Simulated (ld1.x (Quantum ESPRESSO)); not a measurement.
**Pseudopotential generation for At: TM, LDA (PW92)**

Do these settings give a usable potential? It is generated, then checked for transferability, scattering, ghosts and hardness.

The numbers are computed with ld1.x (Quantum ESPRESSO) 7.5 (LDA (PW92), scalar-relativistic, spin-unpolarised reference atom).

### 1 Settings

The settings as typed:

```
element                 : astatine (At, Z = 85)
type                    : norm-conserving Troullier–Martins (Kleinman–Bylander form)
frozen core             : [Xe] 4f14
valence charge          : 17
reference configuration : 5d10 6s2 6p5
partial waves           : 6s (bound): rc 1.85 bohr; 6p (bound): rc 1.60 bohr; 5d (bound): rc 1.35 bohr
local potential         : all-electron potential smoothed inside 1.30 bohr (lloc = -1)
core correction         : a·sin(br)/r model core inside 1.10 bohr
```

### 2 The generation run

Input file At.in:

```
 &input
   title='At', zed=85., rel=1, dft='PW', iswitch=3,
   config='[Xe] 4f14 5d10 6s2 6p5',
   nld=3, rlderiv=2.00, eminld=-5.0, emaxld=5.0, deld=0.02
 /
 &inputp
   pseudotype=2, tm=.true., lloc=-1, rcloc=1.30,
   nlcc=.true., rcore=1.10,
   file_pseudopw='At.UPF', file_wfcaegen='ae.wfc', file_wfcncgen='nc.wfc', file_beta='beta', file_chi='chi'
 /
3
6S  1  0   2.00   0.00  1.85  1.85  0.0
6P  2  1   5.00   0.00  1.60  1.60  0.0
5D  3  2  10.00   0.00  1.35  1.35  0.0
 &test
   configts(1)='5d10 6s2 6p5'
 /
```

Run with:

```console
$ ld1.x < At.in > At.out
```

What the program wrote to At.out (without the banner and most projector matrices):

```text
     Program LD1 v.7.5
     --------------------------- All-electron run ----------------------------

     At
     scalar relativistic calculation

     atomic number is 85.00
     dft =PW   lsd =0 sic =0 latt =0  beta=0.20 tr2=1.0E-14
     Exchange-correlation= PW
                           (   1   4   0   0   0   0   0)
     mesh =1285 r(mesh) = 100.21809 a.u. xmin = -7.00 dx = 0.01250
     1 Ry =  13.60569312 eV, c = 137.03599908

     n l     nl                  e(Ry)          e(Ha)          e(eV)
     1 0     1S 1( 2.00)     -7046.3829     -3523.1915    -95870.9237
     2 0     2S 1( 2.00)     -1277.5250      -638.7625    -17381.6137
     2 1     2P 1( 6.00)     -1086.5981      -543.2990    -14783.9199
     3 0     3S 1( 2.00)      -311.6746      -155.8373     -4240.5490
     3 1     3P 1( 6.00)      -257.5344      -128.7672     -3503.9338
     4 0     4S 1( 2.00)       -73.3480       -36.6740      -997.9500
     4 1     4P 1( 6.00)       -55.6197       -27.8098      -756.7445
     3 2     3D 1(10.00)      -204.8518      -102.4259     -2787.1503
     5 0     5S 1( 2.00)       -13.7245        -6.8622      -186.7312
     5 1     5P 1( 6.00)        -8.5925        -4.2962      -116.9068
     4 2     4D 1(10.00)       -35.9051       -17.9525      -488.5137
     4 3     4F 1(14.00)       -14.3210        -7.1605      -194.8466
     5 2     5D 1(10.00)        -2.9207        -1.4604       -39.7384
     6 0     6S 1( 2.00)        -1.4451        -0.7226       -19.6623
     6 1     6P 1( 5.00)        -0.5034        -0.2517        -6.8486

     final scf error:  3.9E-15 reached in  28 iterations

     Etot =  -45711.908467 Ry,  -22855.954233 Ha, -621942.198667 eV

     Ekin =   52245.821444 Ry,   26122.910722 Ha,  710840.613525 eV
     Encl = -114594.865509 Ry,  -57297.432754 Ha,-1559142.573583 eV
     Eh   =   17435.594585 Ry,    8717.797293 Ha,  237223.349341 eV
     Exc  =    -798.458987 Ry,    -399.229494 Ha,  -10863.587951 eV

     normalization and overlap integrals

     s(1S/1S) =  1.000000  <r> =   0.0153  <r2> =    0.0003  r(max) =   0.0093
     s(2S/2S) =  1.000000  <r> =   0.0643  <r2> =    0.0049  r(max) =   0.0541
     s(2P/2P) =  1.000000  <r> =   0.0588  <r2> =    0.0042  r(max) =   0.0454
     s(3S/3S) =  1.000000  <r> =   0.1660  <r2> =    0.0315  r(max) =   0.1526
     s(3P/3P) =  1.000000  <r> =   0.1686  <r2> =    0.0330  r(max) =   0.1545
     s(4S/4S) =  1.000000  <r> =   0.3634  <r2> =    0.1490  r(max) =   0.3438
     s(4P/4P) =  1.000000  <r> =   0.3887  <r2> =    0.1716  r(max) =   0.3660
     s(3D/3D) =  1.000000  <r> =   0.1529  <r2> =    0.0273  r(max) =   0.1249
     s(5S/5S) =  1.000000  <r> =   0.7878  <r2> =    0.6946  r(max) =   0.7370
     s(5P/5P) =  1.000000  <r> =   0.8947  <r2> =    0.9009  r(max) =   0.8145
     s(4D/4D) =  1.000000  <r> =   0.4066  <r2> =    0.1906  r(max) =   0.3706
     s(4F/4F) =  1.000000  <r> =   0.4178  <r2> =    0.2072  r(max) =   0.3270
     s(5D/5D) =  1.000000  <r> =   1.1235  <r2> =    1.4504  r(max) =   0.9703
     s(6S/6S) =  1.000000  <r> =   1.9471  <r2> =    4.2757  r(max) =   1.7029
     s(6P/6P) =  1.000000  <r> =   2.6289  <r2> =    7.9510  r(max) =   2.1594

     ------------------------ End of All-electron run ------------------------

     --------------------- Generating NC pseudopotential ---------------------

      Generating local potential from pseudized AE potential:
      Matching radius rcloc =   1.3000

      Local pseudo, rcloc= 1.293 Estimated cut-off energy=    15.01 Ry

      Computing core charge for nlcc:

       r > 1.11 : true rho core
       r < 1.11 : rho core = a sin(br)/r    a=  13.49  b=   2.39

      Integrated core pseudo-charge :   8.19

      Wfc   6S  rcut= 1.836  Using Troullier-Martins method

      Wfc   6P  rcut= 1.620  Using Troullier-Martins method

      Wfc   5D  rcut= 1.360  Using Troullier-Martins method

     ------------------- End of pseudopotential generation -------------------

     [... the all-electron block is printed once more ...]


     Computing logarithmic derivative in   1.99096
     Computing logarithmic derivative in   1.99096
     Computing the partial wave expansion
     R is outside the sphere for l=    0 j= 0.00
     R is outside the sphere for l=    1 j= 0.00
     R is outside the sphere for l=    2 j= 0.00

     ---------------------- Testing the pseudopotential ----------------------

     At
     scalar relativistic calculation

     atomic number is 85.00   valence charge is 17.00
     dft =PW   lsd =0 sic =0 latt =0  beta=0.20 tr2=1.0E-14
     mesh =1285 r(mesh) = 100.21809 xmin = -7.00 dx = 0.01250

     n l     nl             e AE (Ry)        e PS (Ry)    De AE-PS (Ry)
     3 2     5D   1(10.00)       -2.92072       -2.92075        0.00003
     1 0     6S   1( 2.00)       -1.44515       -1.44516        0.00001
     2 1     6P   1( 5.00)       -0.50336       -0.50335       -0.00001

     eps = 3.1E-16  iter =  6

     Etot =  -45711.908467 Ry,  -22855.954233 Ha, -621942.198667 eV
     Etotps =  -206.203700 Ry,    -103.101850 Ha,   -2805.544261 eV

     Ekin =      97.493900 Ry,      48.746950 Ha,    1326.472089 eV
     Encl =    -442.547526 Ry,    -221.273763 Ha,   -6021.165828 eV
     Ehrt =     162.272905 Ry,      81.136452 Ha,    2207.835344 eV
     Ecxc =     -38.044086 Ry,     -19.022043 Ha,    -517.616157 eV
     (Ecc =     -13.142228 Ry,      -6.571114 Ha,    -178.809127 eV)
     Epseu=      14.621107 Ry,       7.310553 Ha,     198.930290 eV

     ---------------------- End of pseudopotential test ----------------------
```

It took 2.1 s on 1 thread of Neoverse-V1, shared host. (Generation and the later configuration tests together.)

Partial waves on a coarse radial grid (AE all-electron, PS pseudo):

```
r (bohr)    5d AE   5d PS
   0.093   0.3899  0.0044
   0.185  -0.0790  0.0333
   0.278  -0.5358  0.1055
   0.370  -0.4771  0.2258
   0.463  -0.1212  0.3897
   0.555   0.2879  0.5743
   0.648   0.6355  0.7574
   0.740   0.8754  0.9095
   0.833   1.0158  1.0156
   0.925   1.0728  1.0663
   1.018   1.0704  1.0664
   1.110   1.0283  1.0270
   1.203   0.9612  0.9611
   1.295   0.8820  0.8820
   1.388   0.7969  0.7969
   1.480   0.7129  0.7129
   1.573   0.6316  0.6316
   1.665   0.5565  0.5565
   1.758   0.4871  0.4871
   1.850   0.4251  0.4251
   1.943   0.3692  0.3692
   2.035   0.3202  0.3202
   2.128   0.2766  0.2766
   2.220   0.2388  0.2388
   2.313   0.2056  0.2056
   2.405   0.1770  0.1770
```

(Continued in part 2 of 2.)
